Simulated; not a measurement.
# TlSbS2: how the settings move a single-point run

Aim: see which settings change the result for TlSbS2, by how much, and at what cost. The cell is built on a prototype (ordering on rocksalt) and needn't be the phase found in nature.

Method: reference: DFT, PBE, plane waves, PAW.

2 further runs of the same task are left out: 1 for a known fault of the program, 1 that didn't finish.

### 1 The structure to begin with

Symmetry: P4/mmm, No. 123, tetragonal system. Conventional cell: a = 4.088 Å, b = 4.088 Å, c = 5.792 Å, α = 90.00°, β = 90.00°, γ = 90.00°. Tl (site symmetry 4/mmm) has 6 S at 2.89 to 2.90 Å as nearest neighbours. S (site symmetry 4/mmm) has 4 Sb at 2.89 Å and 2 Tl at 2.90 Å as nearest neighbours. Sb (site symmetry 4/mmm) is surrounded by 6 S at 2.89 to 2.90 Å. Around S (site symmetry 4/mmm) lie 4 Tl at 2.89 Å and 2 Sb at 2.90 Å.

Structure file:

```cif
data_structure
_symmetry_space_group_name_H-M 'P 1'
_symmetry_Int_Tables_number 1
_cell_length_a 4.0883
_cell_length_b 4.0883
_cell_length_c 5.7916
_cell_angle_alpha 90.000
_cell_angle_beta 90.000
_cell_angle_gamma 90.000
_cell_volume 96.80
loop_
_atom_site_label
_atom_site_type_symbol
_atom_site_fract_x
_atom_site_fract_y
_atom_site_fract_z
_atom_site_occupancy
Tl1 Tl 0.00000 0.00000 0.00000 1
S1 S 0.00000 0.00000 0.50000 1
Sb1 Sb 0.50000 0.50000 0.50000 1
S2 S 0.50000 0.50000 0.00000 1
```

### 2 The reference run

File input.yaml:

```yaml
crystal:
  lattice:
    - [4.088334431, 0.0, 0.0]
    - [0.0, 4.088334431, 0.0]
    - [0.0, 0.0, 5.7916131716]
  atoms:
    - { symbol: Tl, position: [0.0, 0.0, 0.0] }
    - { symbol: S, position: [0.0, 0.0, 0.5] }
    - { symbol: Sb, position: [0.5, 0.5, 0.5] }
    - { symbol: S, position: [0.5, 0.5, 0.0] }
kpoints:
  mp_grid: { grid: [4, 4, 4] }
hamiltonian:
  xc: pbe
scf:
  occupations: { method: fermi_dirac, width: 0.02 }
  n_extra_bands: 5
output:
  forces: true
  stress: true
  eigenvalues: true
```

On the command line:

```sh
$ dft run input.yaml --threads 4 --pin off --max-ram 3686MiB --backend cpu --events-out ev --progress --plain --runs-dir out
```

The program printed, cut to the lines that bear on the results:

```text
Warning: RAYON_NUM_THREADS=4 ignored (pool sized by the plan → 4); use --threads N
scf.n_extra_bands = 5 over 20 filled bands (N_el = 40.0): the run solves 25 bands
[...]
Pseudopotentials: kind: paw
Pseudopotential: Tl, paw, valence charge 13, recommended cutoff 420 eV (normal), Tl.paw
Pseudopotential: S, paw, valence charge 6, recommended cutoff 420 eV (normal), S.paw
Pseudopotential: Sb, paw, valence charge 15, recommended cutoff 420 eV (normal), Sb.paw
Functional definition: PBE
[...]
Crystal: 4 atoms, lattice volume = 96.804 Å³
Basis set: ecut = 420 eV, 1891 PW (Γ), exchange–correlation on 60×60×80 points (8 copies of the dense FFT grid, shifted against one another)
Bands: 25, of which v1, the nominal top of the filled ones, is band 20 counted from 1 (19 counted from 0)
Symmetry: 16 space group operations
Space group: P4/mmm (ITA 123), of the structure as read, at distance tolerance 4.6e-5 Å
k-points: 18 of 64
[...]
SCF iter   1: F=—  HF=-19733.308237 eV  |F-HF|=—  |Δ(HF+E_count)|=         —  Δρ=3.65e-3  dr2=2.66e-2  ethr=1.77e-3  ⟨swp⟩=8.3  Hψ=2365  notcnv=0
[...]
SCF iter   7: F=-19733.302534 eV  HF=-19733.302534 eV  |F-HF|=1.54e-9  |Δ(HF+E_count)|=   2.05e-8  Δρ=1.92e-6  dr2=4.65e-9  ethr=2.50e-10  ⟨swp⟩=4.3  Hψ=1530  notcnv=0
[...]
SCF converged after 7 iterations
Free energy (F): -19733.302534 eV
[...]
E sigma→0 (E₀):  -19733.301106 eV
Entropy (-TS):   -0.002856 eV (-0.714 meV/atom)
Fermi energy:    8.598405 eV
[...]
--- Forces (eV/Å), atoms counted from 1 ---
  atom   1  Tl     0.00000000     0.00000000     0.00000000
  atom   2  S     -0.00000000     0.00000000     0.00000000
  atom   3  Sb     0.00000000    -0.00000000     0.00000000
  atom   4  S      0.00000000     0.00000000     0.00000000
[...]
--- Stress (GPa, compression-positive) ---
        1.910516       0.000000       0.000000
        0.000000       1.910516       0.000000
        0.000000       0.000000      -0.369004
  P = ⅓ Tr σ = 1.1507 GPa (11.507 kbar)
--- Band table (eV; the first three rows and the last of 18) ---
  k-point 0: bands = ["-20.9950", "-20.9827", "-20.9581", "-20.9581", "-20.9467", "-5.4744", "-4.1381", "-2.0472", "-1.9609", "-1.9454", "-1.9454", "-1.5325", "1.0825", "2.9688", "4.5967", "4.5967", "4.9336", "6.2798", "6.4961", "6.4961", "11.9974", "12.1720", "12.1720", "12.7060", "15.1959"]
[...]
```

Run time: 1.1 s. Hardware: 4 threads of an Arm CPU, shared host; peak memory 0.41 GiB.

### 3 Changing settings: dr2_threshold 1.0e-12

Changes to input.yaml since step 2:

```diff
@@ -17,2 +17,4 @@
   n_extra_bands: 5
+  convergence: { dr2_threshold: 1.0e-12 }
+  max_iter: 52
 output:
```

On the command line:

```sh
$ dft run input.yaml --threads 4 --pin off --max-ram 3686MiB --backend cpu --events-out ev --progress --plain --runs-dir out
```

The program printed, cut to the lines that bear on the results:

```text
Warning: RAYON_NUM_THREADS=4 ignored (pool sized by the plan → 4); use --threads N
scf.n_extra_bands = 5 over 20 filled bands (N_el = 40.0): the run solves 25 bands
[...]
Pseudopotentials: kind: paw
Pseudopotential: Tl, paw, valence charge 13, recommended cutoff 420 eV (normal), Tl.paw
Pseudopotential: S, paw, valence charge 6, recommended cutoff 420 eV (normal), S.paw
Pseudopotential: Sb, paw, valence charge 15, recommended cutoff 420 eV (normal), Sb.paw
Functional definition: PBE
[...]
Crystal: 4 atoms, lattice volume = 96.804 Å³
Basis set: ecut = 420 eV, 1891 PW (Γ), exchange–correlation on 60×60×80 points (8 copies of the dense FFT grid, shifted against one another)
Bands: 25, of which v1, the nominal top of the filled ones, is band 20 counted from 1 (19 counted from 0)
Symmetry: 16 space group operations
Space group: P4/mmm (ITA 123), of the structure as read, at distance tolerance 4.6e-5 Å
k-points: 18 of 64
[...]
SCF iter   1: F=—  HF=-19733.308237 eV  |F-HF|=—  |Δ(HF+E_count)|=         —  Δρ=3.65e-3  dr2=2.66e-2  ethr=1.77e-3  ⟨swp⟩=8.3  Hψ=2365  notcnv=0
[...]
SCF iter  10: F=-19733.302534 eV  HF=-19733.302534 eV  |F-HF|=0.00e0  |Δ(HF+E_count)|=  1.82e-11  Δρ=1.78e-8  dr2=3.74e-13  ethr=1.00e-12  ⟨swp⟩=7.0  Hψ=2218  notcnv=0
[...]
SCF converged after 10 iterations
Free energy (F): -19733.302534 eV
[...]
E sigma→0 (E₀):  -19733.301106 eV
Entropy (-TS):   -0.002857 eV (-0.714 meV/atom)
Fermi energy:    8.598385 eV
[...]
--- Forces (eV/Å), atoms counted from 1 ---
  atom   1  Tl    -0.00000000     0.00000000     0.00000000
  atom   2  S     -0.00000000    -0.00000000     0.00000000
  atom   3  Sb     0.00000000     0.00000000     0.00000000
  atom   4  S      0.00000000     0.00000000     0.00000000
[...]
--- Stress (GPa, compression-positive) ---
        1.910416       0.000000       0.000000
        0.000000       1.910416       0.000000
        0.000000       0.000000      -0.368963
  P = ⅓ Tr σ = 1.1506 GPa (11.506 kbar)
--- Band table (eV; the first three rows and the last of 18) ---
[... band rows left out ...]
[...]
```

Run time: 1.2 s. Hardware: 4 threads of an Arm CPU, shared host; peak memory 0.41 GiB.

Same state: the changed convergence setting leaves the energy within 0.5 meV/atom. Cost: 10 SCF cycles against 7.

### 4 Changing settings: dispersion d4

Changes to input.yaml since step 2:

```diff
@@ -14,2 +14,3 @@
   xc: pbe
+  dispersion: d4
 scf:
```

On the command line:

```sh
$ dft run input.yaml --threads 4 --pin off --max-ram 3686MiB --backend cpu --events-out ev --progress --plain --runs-dir out
```

The program printed, cut to the lines that bear on the results:

```text
Warning: RAYON_NUM_THREADS=4 ignored (pool sized by the plan → 4); use --threads N
scf.n_extra_bands = 5 over 20 filled bands (N_el = 40.0): the run solves 25 bands
[...]
Pseudopotentials: kind: paw
Pseudopotential: Tl, paw, valence charge 13, recommended cutoff 420 eV (normal), Tl.paw
Pseudopotential: S, paw, valence charge 6, recommended cutoff 420 eV (normal), S.paw
Pseudopotential: Sb, paw, valence charge 15, recommended cutoff 420 eV (normal), Sb.paw
Functional definition: PBE
[...]
Crystal: 4 atoms, lattice volume = 96.804 Å³
Basis set: ecut = 420 eV, 1891 PW (Γ), exchange–correlation on 60×60×80 points (8 copies of the dense FFT grid, shifted against one another)
Bands: 25, of which v1, the nominal top of the filled ones, is band 20 counted from 1 (19 counted from 0)
Symmetry: 16 space group operations
Space group: P4/mmm (ITA 123), of the structure as read, at distance tolerance 4.6e-5 Å
k-points: 18 of 64
[...]
SCF iter   1: F=—  HF=-19734.901851 eV  |F-HF|=—  |Δ(HF+E_count)|=         —  Δρ=3.65e-3  dr2=2.66e-2  ethr=1.77e-3  ⟨swp⟩=8.3  Hψ=2365  notcnv=0
[...]
SCF iter   7: F=-19734.896148 eV  HF=-19734.896148 eV  |F-HF|=1.54e-9  |Δ(HF+E_count)|=   2.05e-8  Δρ=1.92e-6  dr2=4.65e-9  ethr=2.50e-10  ⟨swp⟩=4.3  Hψ=1530  notcnv=0
[...]
SCF converged after 7 iterations
Free energy (F): -19734.896148 eV
[...]
E sigma→0 (E₀):  -19734.894720 eV
Entropy (-TS):   -0.002856 eV (-0.714 meV/atom)
Fermi energy:    8.598405 eV
[...]
--- Forces (eV/Å), atoms counted from 1 ---
  atom   1  Tl     0.00000000     0.00000000     0.00000000
  atom   2  S      0.00000000     0.00000000     0.00000000
  atom   3  Sb     0.00000000    -0.00000000     0.00000000
  atom   4  S      0.00000000    -0.00000000     0.00000000
[...]
--- Stress (GPa, compression-positive) ---
       -0.567201       0.000000       0.000000
        0.000000      -0.567201       0.000000
        0.000000       0.000000      -2.823862
  P = ⅓ Tr σ = -1.3194 GPa (-13.194 kbar)
--- Band table (eV; the first three rows and the last of 18) ---
[... band rows left out ...]
[...]
```

Run time: 1.1 s. Hardware: 4 threads of an Arm CPU, shared host; peak memory 0.41 GiB.

The energy moves by -398.4 meV/atom, nearly all of it the dispersion term itself (-398.4 meV/atom); that offset belongs to the model and is no gain or loss of stability; the pressure goes from 1.2 to -1.3 GPa.

### 5 A run with other settings

Changes to input.yaml since step 2:

```diff
@@ -17,2 +17,3 @@
   n_extra_bands: 5
+  max_iter: 82
 output:
@@ -21 +22,4 @@
   eigenvalues: true
+magnetization:
+  spin_polarized: true
+  initial_magnetization: 0.5
```

On the command line:

```sh
$ dft run input.yaml --threads 4 --pin off --max-ram 3686MiB --backend cpu --events-out ev --progress --plain --runs-dir out
```

The program printed, cut to the lines that bear on the results:

```text
Warning: RAYON_NUM_THREADS=4 ignored (pool sized by the plan → 4); use --threads N
scf.n_extra_bands = 5 over 20 filled bands (N_el = 40.0): the run solves 25 bands
[...]
Pseudopotentials: kind: paw
Pseudopotential: Tl, paw, valence charge 13, recommended cutoff 420 eV (normal), Tl.paw
Pseudopotential: S, paw, valence charge 6, recommended cutoff 420 eV (normal), S.paw
Pseudopotential: Sb, paw, valence charge 15, recommended cutoff 420 eV (normal), Sb.paw
Functional definition: PBE
[...]
Crystal: 4 atoms, lattice volume = 96.804 Å³
Basis set: ecut = 420 eV, 1891 PW (Γ), exchange–correlation on 60×60×80 points (8 copies of the dense FFT grid, shifted against one another)
Bands: 25, of which v1, the nominal top of the filled ones, is band 20 counted from 1 (19 counted from 0)
Symmetry: 16 space group operations
Space group: P4/mmm (ITA 123), of the structure as read, at distance tolerance 4.6e-5 Å
Magnetic group: BNS 123.339 (UNI 999), of the structure as read, at distance tolerance 4.6e-5 Å
k-points: 18 of 64
[...]
WARN: the starting moments were not kept: the SCF closed with an absolute magnetisation of 2.7e-5 μB, where they sum to 0.5 μB in size (4 sites). That is at most 0.1 of that sum. Measured as dr2_m measures the in/out step, that magnetisation stands 8.8e-11 eV from none, at or under the [...]
SCF converged after 17 iterations
Magnetization: 0.0000 μB (20.0000 up, 20.0000 down)
Absolute magnetization: 0.0000 μB (∫|ρ↑−ρ↓|, with the PAW one-centre terms)
Spin contamination: 0.0000 ħ² per cell (⟨S²⟩ above its minimum at these occupations)
Per-site moments (μB) at R_I (Å): [(-3.794981163364429e-7, 1.1924917124664), (-1.901127157207671e-7, 1.1924917124664), (1.0980165948578867e-5, 1.1924917124664), (8.333323560751009e-7, 1.1924917124664)]
Free energy (F): -19733.302534 eV
[...]
E sigma→0 (E₀):  -19733.301106 eV
Entropy (-TS):   -0.002857 eV (-0.714 meV/atom)
Fermi energy:    8.598384 eV
[...]
--- Forces (eV/Å), atoms counted from 1 ---
  atom   1  Tl    -0.00000000     0.00000000     0.00000000
  atom   2  S     -0.00000000     0.00000000     0.00000000
  atom   3  Sb     0.00000000     0.00000000     0.00000000
  atom   4  S      0.00000000    -0.00000000     0.00000000
[...]
--- Stress (GPa, compression-positive) ---
        1.910388       0.000000       0.000000
        0.000000       1.910388       0.000000
        0.000000       0.000000      -0.368945
  P = ⅓ Tr σ = 1.1506 GPa (11.506 kbar)
--- Band table (eV; the first three rows and the last of 36) ---
[... band rows left out ...]
[...]
```

Wall time 3.2 s (4 threads of an Arm CPU, shared host); peak memory 0.44 GiB.

(Continued in part 2 of 2.)
